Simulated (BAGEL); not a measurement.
# Ge2H6 (SMILES [H][Ge]([H])([H])[GeH3]): HF/STO-3G (density fitting with qzvpp-jkfit)

What is the vertical ionisation energy of Ge2H6 at HF/STO-3G (density fitting with qzvpp-jkfit)? 

Program for the calculation: BAGEL 1.2.2.

## 1. Starting point

The species is Ge2H6 (8 atoms), meant as a singlet with charge 0. SMILES: `[H][Ge]([H])([H])[GeH3]`. Geometry: a GFN2-xTB relaxation, a rough one for these elements and not checked as a minimum.

Bond lengths: Ge1–Ge2 2.363 Å, Ge2–H3 1.498 Å, Ge2–H4 1.497 Å, Ge2–H5 1.498 Å, Ge1–H6 1.498 Å, Ge1–H7 1.497 Å, Ge1–H8 1.498 Å. Some angles: Ge1–Ge2–H3 113.2°, Ge1–Ge2–H4 112.9°, Ge1–Ge2–H5 113.2°, Ge2–Ge1–H6 113.1°, Ge2–Ge1–H7 113.1°, Ge2–Ge1–H8 113.1°, H3–Ge2–H4 105.7°, H3–Ge2–H5 105.5°, H4–Ge2–H5 105.6°, H6–Ge1–H7 105.6°.

## 2. A single-point energy at HF/STO-3G (density fitting with qzvpp-jkfit)

Contents of calc.json:

```json
{ "bagel" : [

{
  "title" : "molecule",
  "basis" : "sto-3g",
  "df_basis" : "qzvpp-jkfit",
  "angstrom" : true,
  "geometry" : [
    { "atom" : "Ge", "xyz" : [   -0.003060,    0.007410,   -1.181420 ] },
    { "atom" : "Ge", "xyz" : [    0.002720,   -0.006290,    1.181150 ] },
    { "atom" : "H", "xyz" : [    0.802050,    1.112210,    1.775620 ] },
    { "atom" : "H", "xyz" : [    0.577430,   -1.264360,    1.754610 ] },
    { "atom" : "H", "xyz" : [   -1.366140,    0.120300,    1.775810 ] },
    { "atom" : "H", "xyz" : [    1.373270,   -0.009620,   -1.772570 ] },
    { "atom" : "H", "xyz" : [   -0.675890,    1.213330,   -1.760140 ] },
    { "atom" : "H", "xyz" : [   -0.710380,   -1.172980,   -1.773050 ] }
  ]
},
{
  "title" : "hf"
},
{
  "title" : "print",
  "file" : "orbitals.molden",
  "orbitals" : true
}

]}
```

On the command line:

```console
$ BAGEL_NUM_THREADS=1 BAGEL calc.json > calc.out
```

The program printed:

```text
* using 1 threads per process

  ===============================================================
  ===============================================================

  *** Geometry ***

  { "atom" : "Ge", "xyz" : [     -0.005783,      0.014003,     -2.232560 ] },
  { "atom" : "Ge", "xyz" : [      0.005140,     -0.011886,      2.232050 ] },
  { "atom" : "H", "xyz" : [      1.515655,      2.101772,      3.355436 ] },
  { "atom" : "H", "xyz" : [      1.091185,     -2.389294,      3.315732 ] },
  { "atom" : "H", "xyz" : [     -2.581630,      0.227334,      3.355795 ] },
  { "atom" : "H", "xyz" : [      2.595104,     -0.018179,     -3.349672 ] },
  { "atom" : "H", "xyz" : [     -1.277247,      2.292861,     -3.326183 ] },
  { "atom" : "H", "xyz" : [     -1.342424,     -2.216611,     -3.350579 ] },

  Number of auxiliary basis functions:      640

  Since a DF basis is specified, we compute 2- and 3-index integrals:
    o Being stored without compression. Storage requirement is 0.009 GB

  Number of basis functions:       42
  Number of electrons      :       70

    * METHOD: MOLECULE                             0.30

  *** RHF ***

  === Nuclear Repulsion ===
   330.9218125690

      * DIIS with orbital gradients will be used.

  === RHF iteration (sto-3g) ===
      0      -4107.03607026          0.00328551           0.07
      1      -4107.04895070          0.00090997           0.07
      2      -4107.05006881          0.00010737           0.07
      3      -4107.05008219          0.00001562           0.07
      4      -4107.05008248          0.00000155           0.07
      5      -4107.05008249          0.00000021           0.07
      6      -4107.05008249          0.00000004           0.07
      7      -4107.05008249          0.00000001           0.07
    * SCF iteration converged.

    * Permanent dipole moment:
           (    0.000156,    -0.000957,     0.000735) a.u.

    * METHOD: HF                                   0.72

    * METHOD: PRINT                                0.00

  ===============================================================
```

It took 1.2 s on 1 thread of Arm Neoverse V2, shared host; peak memory 0.098 GiB.

## 3. The doublet cation at the same level

Contents of input.json:

```json
{ "bagel" : [

{
  "title" : "molecule",
  "basis" : "sto-3g",
  "df_basis" : "qzvpp-jkfit",
  "angstrom" : true,
  "geometry" : [
    { "atom" : "Ge", "xyz" : [   -0.003060,    0.007410,   -1.181420 ] },
    { "atom" : "Ge", "xyz" : [    0.002720,   -0.006290,    1.181150 ] },
    { "atom" : "H", "xyz" : [    0.802050,    1.112210,    1.775620 ] },
    { "atom" : "H", "xyz" : [    0.577430,   -1.264360,    1.754610 ] },
    { "atom" : "H", "xyz" : [   -1.366140,    0.120300,    1.775810 ] },
    { "atom" : "H", "xyz" : [    1.373270,   -0.009620,   -1.772570 ] },
    { "atom" : "H", "xyz" : [   -0.675890,    1.213330,   -1.760140 ] },
    { "atom" : "H", "xyz" : [   -0.710380,   -1.172980,   -1.773050 ] }
  ]
},
{
  "title" : "uhf",
  "charge" : 1,
  "nopen" : 1
},
{
  "title" : "print",
  "file" : "orbitals.molden",
  "orbitals" : true
}

]}
```

On the command line:

```console
$ BAGEL_NUM_THREADS=1 BAGEL input.json > input.out
```

The program printed:

```text
* using 1 threads per process

  ===============================================================
  ===============================================================

  *** Geometry ***

  { "atom" : "Ge", "xyz" : [     -0.005783,      0.014003,     -2.232560 ] },
  { "atom" : "Ge", "xyz" : [      0.005140,     -0.011886,      2.232050 ] },
  { "atom" : "H", "xyz" : [      1.515655,      2.101772,      3.355436 ] },
  { "atom" : "H", "xyz" : [      1.091185,     -2.389294,      3.315732 ] },
  { "atom" : "H", "xyz" : [     -2.581630,      0.227334,      3.355795 ] },
  { "atom" : "H", "xyz" : [      2.595104,     -0.018179,     -3.349672 ] },
  { "atom" : "H", "xyz" : [     -1.277247,      2.292861,     -3.326183 ] },
  { "atom" : "H", "xyz" : [     -1.342424,     -2.216611,     -3.350579 ] },

  Number of auxiliary basis functions:      640

  Since a DF basis is specified, we compute 2- and 3-index integrals:
    o Being stored without compression. Storage requirement is 0.009 GB

  Number of basis functions:       42
  Number of electrons      :       70

    * METHOD: MOLECULE                             0.29

  *** Open-shell HF ***

  === Nuclear Repulsion ===
   330.9218125690

      * DIIS with orbital gradients will be used.

  === UHF iteration (sto-3g) ===
      0      -4106.68368656          0.01245634           0.14
      1      -4106.72039015          0.00248288           0.14
      2      -4106.72209135          0.00088715           0.14
      3      -4106.72235001          0.00021445           0.14
      4      -4106.72236791          0.00007855           0.14
      5      -4106.72237227          0.00002007           0.14
      6      -4106.72237258          0.00000385           0.14
      7      -4106.72237259          0.00000108           0.14
      8      -4106.72237259          0.00000051           0.14
      9      -4106.72237259          0.00000042           0.14
     10      -4106.72237259          0.00000010           0.14
     11      -4106.72237259          0.00000004           0.14
     12      -4106.72237259          0.00000003           0.14
     13      -4106.72237259          0.00000001           0.14
    * SCF iteration converged.

    * S^2 (UHF) is 0.7531

    * Permanent dipole moment:
           (   -0.000111,    -0.000358,     0.000699) a.u.

    * METHOD: UHF                                  2.07

    * METHOD: PRINT                                0.00

  ===============================================================
```

Run time: 2.5 s. Hardware: 1 thread of Arm Neoverse V2, shared host; peak memory 0.096 GiB.

## 4. Results

Level: HF/STO-3G (density fitting with qzvpp-jkfit).

| quantity | value |
| --- | --- |
| singlet Ge2H6: total energy | -4107.05008 Eh |
| singlet Ge2H6: dipole moment | 0.00 D |
| singlet Ge2H6: HOMO energy | -9.42 eV |
| singlet Ge2H6: LUMO energy | 10.90 eV |
| singlet Ge2H6: HOMO–LUMO gap | 20.33 eV |
| doublet cation: total energy | -4106.72237 Eh |
| doublet cation: ⟨S²⟩ | 0.753 |
| vertical ionisation energy (to the doublet cation) | 8.917 eV |

**Reading.** Removing an electron at fixed nuclei costs 8.92 eV (206 kcal/mol). −ε(HOMO) before ionisation, 9.42 eV, is 0.51 eV above this ionisation energy. In a minimal basis such a difference can be off by several eV, whatever the method.
